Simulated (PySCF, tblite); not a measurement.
# C₆H₉FSeSi: geometry, infrared bands and NMR shifts

What infrared bands and NMR shifts should C₆H₉FSeSi (`Cc1[se]c(C[SiH3])cc1F`) show?

Computed with tblite 0.8.0 and PySCF 2.14.0, with density-fitted response routines of our own, on a single molecule in the gas phase. Atoms count from 0, in the outputs and in this text.

## 1. The starting structure

18 atoms, charge 0, multiplicity 1; geometry from: force field or distance geometry start.

Bonds of the start (Å): C0–C1 1.50, C1–Se2 2.00, Se2–C3 2.03, C3–C4 1.51, C4–Si5 1.84, C3–C6 1.35, C6–C7 1.33, C7–F8 1.40, C7–C1 1.38, C0–H9 1.12, C0–H10 1.11, C0–H11 1.11, C4–H12 1.11, C4–H13 1.11, Si5–H14 1.46, Si5–H15 1.50, Si5–H16 1.47, C6–H17 1.14.

## 2. Optimising the geometry with GFN2-xTB

What the job is given:

```
{"job": {"kind": "relax", "xc": "GFN2-xTB", "basis": "xTB"}, "charge": 0, "multiplicity": 1}
C     -3.491800     0.167500     0.040000
C     -2.016500    -0.068100    -0.038400
Se    -0.840100     0.311800    -1.608600
C      0.656000    -0.399900    -0.431800
C      2.121200    -0.544700    -0.756400
Si     2.974300     1.018900    -0.286400
C      0.089100    -0.744400     0.744500
C     -1.217800    -0.583100     0.959600
F     -1.810900    -0.945500     2.178200
H     -3.936800    -0.426400     0.873400
H     -3.701400     1.247500     0.214500
H     -3.981700    -0.149700    -0.908100
H      2.163500    -0.653800    -1.855800
H      2.562600    -1.448100    -0.295800
H      1.988700     1.982100     0.196800
H      3.993600     0.743700     0.777000
H      3.696200     1.681100    -1.383300
H      0.743000    -1.182600     1.569100
```

The run is started by

```bash
$ OMP_NUM_THREADS=1 python probes_run.py task.json out
```

This one command runs all jobs of the session in turn.

What it wrote:

```text
step      E/eV     max force
  0    -735.22542    4.930
  1    -735.63283    1.941
  2    -735.75295    1.333
  3    -735.85304    0.840
  4    -735.87773    0.456
  5    -735.90222    0.399
  6    -735.91763    0.326
  7    -735.93015    0.266
  8    -735.93806    0.223
  9    -735.94444    0.205
 10    -735.95096    0.236
 11    -735.95882    0.279
 12    -735.96622    0.194
 13    -735.97121    0.168
 14    -735.97444    0.131
 15    -735.97732    0.189
 16    -735.98035    0.167
 17    -735.98312    0.143
 18    -735.98539    0.129
 19    -735.98758    0.133
 20    -735.98989    0.169
 21    -735.99190    0.129
 22    -735.99325    0.062
 23    -735.99401    0.060
 24    -735.99452    0.057
 25    -735.99493    0.049
 26    -735.99525    0.041
 27    -735.99553    0.047
 28    -735.99580    0.045
 29    -735.99606    0.033
 30    -735.99626    0.032
 31    -735.99641    0.029
 32    -735.99653    0.035
 33    -735.99664    0.031
 34    -735.99675    0.023
 35    -735.99685    0.021
 36    -735.99694    0.022
 37    -735.99701    0.022
 38    -735.99707    0.022
 39    -735.99712    0.024
 40    -735.99719    0.026
 41    -735.99729    0.030
 42    -735.99746    0.039
 43    -735.99772    0.047
 44    -735.99806    0.042
 45    -735.99846    0.046
 46    -735.99896    0.054
 47    -735.99972    0.089
 48    -736.00108    0.126
 49    -736.00283    0.155
 50    -736.00519    0.182
 51    -736.00606    0.197
 52    -736.00954    0.146
 53    -736.01101    0.133
 54    -736.01526    0.158
 55    -736.01742    0.118
 56    -736.02216    0.133
 57    -736.02626    0.112
 58    -736.02874    0.104
 59    -736.03126    0.106
 60    -736.02279    0.391
 61    -736.03418    0.104
 62    -736.03541    0.102
 63    -736.03923    0.126
 64    -736.04052    0.099
 65    -736.04261    0.079
 66    -736.04411    0.088
 67    -736.04514    0.068
 68    -736.04569    0.060
 69    -736.04620    0.046
 70    -736.04662    0.067
 71    -736.04711    0.055
 72    -736.04764    0.039
 73    -736.04783    0.024
 74    -736.04794    0.023
 75    -736.04806    0.025
 76    -736.04820    0.029
 77    -736.04833    0.021
 78    -736.04844    0.027
 79    -736.04852    0.024
 80    -736.04861    0.020
 81    -736.04870    0.016
 82    -736.04874    0.014
 83    -736.04877    0.012
 84    -736.04879    0.010
 85    -736.04880    0.008
```

Hardware: 1 thread of Arm Neoverse N1, shared host.

Step by step: (not every step is listed)

| step | energy from step 0 (eV) | largest force (eV/Å) |
| --- | --- | --- |
| 0 | 0.0000 | 4.9301 |
| 1 | -0.4074 | 1.9408 |
| 2 | -0.5275 | 1.3325 |
| 3 | -0.6276 | 0.8404 |
| 4 | -0.6523 | 0.4563 |
| 5 | -0.6768 | 0.3986 |
| 6 | -0.6922 | 0.3262 |
| 7 | -0.7047 | 0.2663 |
| 8 | -0.7126 | 0.2233 |
| 15 | -0.7519 | 0.1887 |
| 22 | -0.7678 | 0.0620 |
| 29 | -0.7706 | 0.0327 |
| 36 | -0.7715 | 0.0216 |
| 43 | -0.7723 | 0.0475 |
| 50 | -0.7798 | 0.1817 |
| 57 | -0.8008 | 0.1118 |
| 64 | -0.8151 | 0.0986 |
| 71 | -0.8217 | 0.0550 |
| 78 | -0.8230 | 0.0272 |
| 80 | -0.8232 | 0.0197 |
| 81 | -0.8233 | 0.0157 |
| 82 | -0.8233 | 0.0142 |
| 83 | -0.8234 | 0.0118 |
| 84 | -0.8234 | 0.0102 |
| 85 | -0.8234 | 0.0077 |

Distances of close pairs at the start and the end, largest changes first:

| bond | before (Å) | after (Å) | change (Å) |
| --- | --- | --- | --- |
| Se2–C3 | 2.032 | 1.885 | -0.147 |
| C1–Se2 | 1.998 | 1.880 | -0.118 |
| C6–C7 | 1.334 | 1.419 | +0.085 |
| C4–Si5 | 1.842 | 1.917 | +0.075 |
| C6–H17 | 1.140 | 1.076 | -0.064 |
| C7–F8 | 1.403 | 1.351 | -0.052 |
| Si5–H15 | 1.499 | 1.462 | -0.037 |
| C0–H9 | 1.116 | 1.088 | -0.028 |

The end geometry stands in the next job.

## 3. Harmonic vibrations with GFN2-xTB

What the job is given:

```
{"job": {"kind": "ir", "xc": "GFN2-xTB", "basis": "xTB"}, "charge": 0, "multiplicity": 1}
C     -3.406717     0.196223     0.107321
C     -1.946839    -0.101750     0.074234
Se    -0.819813     0.388810    -1.348420
C      0.600275    -0.423654    -0.412335
C      1.987994    -0.401974    -0.929718
Si     2.939729     1.124347    -0.267383
C      0.169606    -0.935067     0.767040
C     -1.216325    -0.754166     1.012801
F     -1.775243    -1.219312     2.151200
H     -3.810587    -0.075914     1.080382
H     -3.591011     1.255586    -0.069872
H     -3.935010    -0.370698    -0.660284
H      1.980671    -0.374861    -2.020306
H      2.502243    -1.314385    -0.625119
H      2.242609     2.331112    -0.711126
H      2.968214     1.053389     1.192605
H      4.293020     1.072677    -0.820532
H      0.808425    -1.444046     1.467855
```

What it wrote:

```text
mode    cm-1     km/mol
  1      29.1      0.12
  2      57.7      0.26
  3      73.0      0.18
  4     106.4      0.09
  5     135.9      1.60
  6     220.4      1.78
  7     225.7      0.89
  8     239.5      1.64
  9     308.7      0.32
 10     345.7      0.69
 11     363.5      5.82
 12     446.6     13.39
 13     479.2     19.79
 14     502.5     26.27
 15     545.8      1.78
 16     548.2      3.40
 17     591.0     25.81
 18     659.2     17.73
 19     725.8      7.94
 20     759.8     68.89
 21     776.5    257.00
 22     780.1    358.49
 23     792.7    126.23
 24     806.0     62.31
 25     880.7     47.18
 26    1031.4      3.28
 27    1063.5     37.82
 28    1074.4    100.01
 29    1110.4      7.81
 30    1155.8     13.32
 31    1179.1     28.37
 32    1200.8     88.82
 33    1355.9     73.49
 34    1400.8      5.17
 35    1449.6      4.15
 36    1462.3      9.32
 37    1471.0      1.68
 38    1535.3     14.49
 39    1604.3     75.54
 40    2274.5    264.38
 41    2277.7    287.11
 42    2284.2    244.31
 43    2973.4     23.76
 44    2980.5     21.60
 45    2987.4     19.01
 46    3006.5     13.37
 47    3034.6      9.38
 48    3121.8     15.17
```

The strongest bands and the atoms that carry them (share of the mass-weighted mode):

| cm⁻¹ | km/mol | atoms |
| --- | --- | --- |
| 776 | 257.0 | H14 41 %, H15 41 % |
| 780 | 358.5 | H14 36 %, H16 30 %, H15 26 % |
| 793 | 126.2 | C4 22 %, H13 20 %, H12 18 %, H16 12 % |
| 1074 | 100.0 | H9 17 %, H10 11 %, C0 10 % |
| 1201 | 88.8 | H12 47 %, C4 27 %, H13 15 % |
| 2274 | 264.4 | H16 93 % |
| 2278 | 287.1 | H14 93 % |
| 2284 | 244.3 | H15 95 % |

## 4. Shielding tensors: PBE0/pcSseg-1

Settings changed since step 3:

```diff
@@ -1,2 +1,2 @@
-{"job": {"kind": "ir", "xc": "GFN2-xTB", "basis": "xTB"}, "charge": 0, "multiplicity": 1}
+{"job": {"kind": "nmr", "xc": "PBE0", "basis": "pcSseg-1"}, "charge": 0, "multiplicity": 1}
 C     -3.406717     0.196223     0.107321
```

With the program's defaults for keys left out, this is: GIAO PBE0/pcSseg-1 NMR shielding, non-relativistic, gas phase.

What it wrote:

```text
coarse grid: 72376 points
cycle   1  E = -3023.7685098854  dE =  2.624e-01  |g| = 8.432e-01  |ddm| = 4.288e+00
cycle   2  E = -3023.7438776290  dE =  2.463e-02  |g| = 7.797e-01  |ddm| = 1.078e+00
cycle   3  E = -3023.8279129136  dE = -8.404e-02  |g| = 1.723e-01  |ddm| = 7.889e-01
cycle   4  E = -3023.8335182815  dE = -5.605e-03  |g| = 4.087e-02  |ddm| = 2.244e-01
cycle   5  E = -3023.8338832297  dE = -3.649e-04  |g| = 1.675e-02  |ddm| = 6.392e-02
cycle   6  E = -3023.8339488687  dE = -6.564e-05  |g| = 3.845e-03  |ddm| = 1.769e-02
cycle   7  E = -3023.8339517439  dE = -2.875e-06  |g| = 1.713e-03  |ddm| = 5.113e-03
final grid: 152200 points
cycle   8  E = -3023.8339686919  dE =  2.161e-06  |g| = 3.282e-03  |ddm| = 5.488e-03
cycle   9  E = -3023.8339586036  dE =  1.009e-05  |g| = 6.866e-03  |ddm| = 1.016e-02
cycle  10  E = -3023.8339716488  dE = -1.305e-05  |g| = 4.441e-04  |ddm| = 6.875e-03
cycle  11  E = -3023.8339716939  dE = -4.513e-08  |g| = 3.843e-05  |ddm| = 4.084e-04
cycle  12  E = -3023.8339716941  dE = -2.001e-10  |g| = 1.027e-05  |ddm| = 3.164e-05
converged SCF energy = -3023.8339716941

GIAO shielding tensors (ppm)
atom      isotropic    diamagn.    paramagn.     s11        s22        s33       span
  0 C      173.071     242.316     -69.244    154.832    175.653    188.729     33.897
  1 C       54.365     266.748    -212.383     -6.317     45.177    124.235    130.552
  2 Se    1219.461    2999.106   -1779.645    825.884   1318.084   1514.415    688.531
  3 C       27.426     264.689    -237.263    -58.987      5.078    136.188    195.175
  4 C      168.329     248.879     -80.550    150.910    158.482    195.594     44.684
  5 Si     408.699     878.808    -470.108    366.173    398.039    461.885     95.713
  6 C       65.141     255.821    -190.680     -7.009     67.635    134.798    141.807
  7 C       25.664     252.630    -226.966    -38.271     54.697     60.565     98.836
  8 F      305.111     475.428    -170.317    193.999    325.905    395.430    201.431
  9 H       28.745      27.455       1.289     23.277     28.135     34.823     11.546
 10 H       29.421      27.765       1.656     23.423     28.309     36.532     13.109
 11 H       29.362      26.633       2.729     23.828     27.414     36.843     13.015
 12 H       29.391      30.210      -0.818     23.583     29.767     34.824     11.242
 13 H       28.989      29.732      -0.743     23.997     27.530     35.441     11.444
 14 H       27.793      28.860      -1.067     23.710     27.947     31.722      8.012
 15 H       27.859      28.933      -1.074     24.144     26.964     32.469      8.325
 16 H       27.570      27.897      -0.327     24.298     24.560     33.851      9.553
 17 H       25.160      33.498      -8.338     21.893     25.106     28.481      6.588
```

Wall time 2 min (1 thread of Arm Neoverse N1, shared host); peak memory 1 GiB.

The references, computed at this level on geometries of the same kind, shield at (ppm): ¹H TMS 31.72, ¹³C TMS 186.9, ²⁹Si TMS 349.2, ¹⁹F CFCl3 170.9, ⁷⁷Se Me2Se 1758. Their shielding less the atom's gives the shift. The references are single molecules in the gas phase, so shifts against H2O, NH3, PH3, H3PO4 or CFCl3 are not on the usual liquid scales and can be off by tens of ppm. Atoms listed in one row are averaged.

| atoms | environment | σ (ppm) | δ (ppm) |
| --- | --- | --- | --- |
| C7 | aromatic carbon bearing fluorine | 25.7 | 161.3 |
| C3 | substituted aromatic carbon | 27.4 | 159.5 |
| C1 | substituted aromatic carbon | 54.4 | 132.6 |
| C6 | aromatic CH | 65.1 | 121.8 |
| C4 | sp3 CH2 bonded to Si, on an aromatic ring | 168.3 | 18.6 |
| C0 | methyl carbon on an aromatic ring | 173.1 | 13.9 |
| H17 | hydrogen on an aromatic CH | 25.16 | 6.56 |
| H14, H15, H16 | hydrogen on a silicon bonded to C | 27.74 | 3.98 |
| H9, H10, H11 | hydrogen on a methyl carbon on an aromatic ring | 29.18 | 2.54 |
| H12, H13 | hydrogen on an sp3 CH2 bonded to Si, on an aromatic ring | 29.19 | 2.53 |
| Se2 | selenium bonded to 2 C, in a 5-membered ring | 1219 | 539 |
| Si5 | silicon bonded to C, 3 H | 408.7 | -59.5 |
| F8 | aryl fluorine | 305.1 | -134.2 |

The run also stored atomic charges by several schemes (e):

| atoms | Mulliken | IAO | Hirshfeld | ESP fit |
| --- | --- | --- | --- | --- |
| C0 | -0.11 | -0.43 | -0.12 | -0.28 |
| C1 | -0.54 | -0.21 | -0.06 | -0.09 |
| Se2 | 0.22 | 0.33 | 0.13 | 0.08 |
| C3 | -0.39 | -0.14 | -0.03 | -0.19 |
| C4 | -0.38 | -0.53 | -0.16 | -0.31 |
| Si5 | 0.53 | 0.62 | 0.32 | 0.47 |
| C6 | -0.02 | -0.23 | -0.10 | -0.24 |
| C7 | 0.42 | 0.25 | 0.05 | 0.19 |
| F8 | -0.29 | -0.27 | -0.09 | -0.16 |

Mayer bond orders: C0–C1 1.06, C1–Se2 1.10, Se2–C3 1.16, C3–C4 1.04, C4–Si5 0.88, C3–C6 1.54, C6–C7 1.26, C7–F8 0.93, C7–C1 1.53.

Ring of atoms C1, Se2, C3, C6, C7: NICS(0) -12.1, NICS(1) -8.7, NICS(1)zz -16.4 ppm (means of both faces).

The fields below are evaluated on a grid from the run's orbitals.

Frontier orbitals at PBE0/pcSseg-1, with the share of their density that lies nearest to each atom:

| orbital | energy (eV) | lies on |
| --- | --- | --- |
| HOMO | -6.26 | C1 28 %; C3 21 %; C7 16 % |
| LUMO | -0.61 | C3 25 %; C1 17 %; Se2 15 % |

ELF in a plane through or near 6 of the atoms.

Ten even steps from ' ' (0.00) to '@' (1.00):
```
                                                        
                                                        
                                                        
                          --====::                      
                ....    ::##%%%%**..    ....            
              ..--::    --%%@@%%##..  ::**==            
      ==%%##--::==--    --%%##****..  ++%%**..          
    ..@@@@@@%%::----..  ::##++==**==--++##**::          
    ::@@@@@@@@....++--..==**++++##**%%**====::          
    ::@@@@@@%%..::##++==****::..++::**%%--%%##..        
      %%@@@@**::++%%====**##--..****++++%%@@@@--        
      ..--::....::::  ::####++##::==::  --%%@@::        
                      ..++::::@@::--::..  ..--          
                      ==%%%%++**--####**..              
                      @@@@@@%%  ..%%%%##::              
                      @@@@@@##  ::####++..              
                      ::****..    ::::..                
                                                        
                                                        
                                                        
```
The map spans 14.1 Å across and 9.5 Å up, centred on the molecule. Atoms in the plane (x, y in Å): C0 (3.4, 0.6), C1 (1.9, 0.2), C6 (0.0, -1.2), C7 (1.4, -1.0), H16 (-4.5, 0.6), H17 (-0.4, -2.2).

log10 of the density (e/Å³) in the same plane.

Ten even steps from ' ' (-4.0) to '@' (1.2):
```
                                                        
                                                        
                ....  ....::::::::..                    
            ....::::..::::--====--::........            
      ....::::----------==++++++++==--------::..        
    ..::::----============********======++==--::..      
  ..::--==++++++++++====++**######++++**##**++--::      
  ..::==++**********++++++**######****######++--::      
  ..--++**####**####**++****##########%%@@##**==::..    
  ..--==**##########****####****##@@%%%%%%##**==--..    
  ..::==++******####****####****##%%########**==::..    
    ..----==++++++**++**##%%%%%%@@%%**++++**++--::      
      ::::--==========++##%%%%%%@@%%##**======::..      
      ....::::------==++##%%######%%%%##++--::..        
            ..::::::--++####**++**%%%%##++--            
                ....--==****++==++####**==::            
                    ..--====----==++++==::              
                      ..::::::..::----::                
                                                        
                                                        
```
The map spans 14.1 Å across and 9.5 Å up, centred on the molecule. Atoms in the plane (x, y in Å): C0 (3.4, 0.6), C1 (1.9, 0.2), C6 (0.0, -1.2), C7 (1.4, -1.0), H16 (-4.5, 0.6), H17 (-0.4, -2.2).

On the surface of density 0.002 e/bohr³ the electrostatic potential runs from -0.81 V near F8 to 1.08 V near H12.

## 5. Outcome

| quantity | value |
| --- | --- |
| strongest single infrared mode (GFN2-xTB) | 780 cm⁻¹, 358 km/mol |
| zero-point energy (GFN2-xTB) | 77.8 kcal/mol |
| ¹³C shifts against TMS (PBE0/pcSseg-1) | 161.3, 159.5, 132.6, 121.8, 18.6, 13.9 ppm |
| ¹H shifts against TMS (PBE0/pcSseg-1, means over atoms taken as alike) | 6.56, 3.98, 2.54, 2.53 ppm |
| ⁷⁷Se shifts against Me2Se (PBE0/pcSseg-1) | 539 ppm |
| ²⁹Si shifts against TMS (PBE0/pcSseg-1) | -59.5 ppm |
| ¹⁹F shifts against CFCl3 (PBE0/pcSseg-1) | -134.2 ppm |
| surface potential, least and greatest | -0.81 V and 1.08 V |

Relaxing lowered the energy by 0.823 eV in 85 steps; the close pair that moved most is Se2–C3, from 2.032 to 1.885 Å. No mode is imaginary among the 48: a minimum at this level. Unscaled tight-binding wavenumbers are off by several per cent, some by more. Its intensities can rank the bands wrongly. At PBE0/pcSseg-1: The largest span, 689 ppm, is at Se2, where the paramagnetic term is -1780 ppm. NICS(1)zz of -16 ppm above the planar ring from C1 marks a diatropic (aromatic) ring current. At PBE0/pcSseg-1, counted by nearest atom on the grid, the HOMO lies on C1 28 %; C3 21 %, the LUMO on C3 25 %; C1 17 %. Spin-orbit coupling is left out, which matters for shieldings and couplings at and beside the heavy atoms.
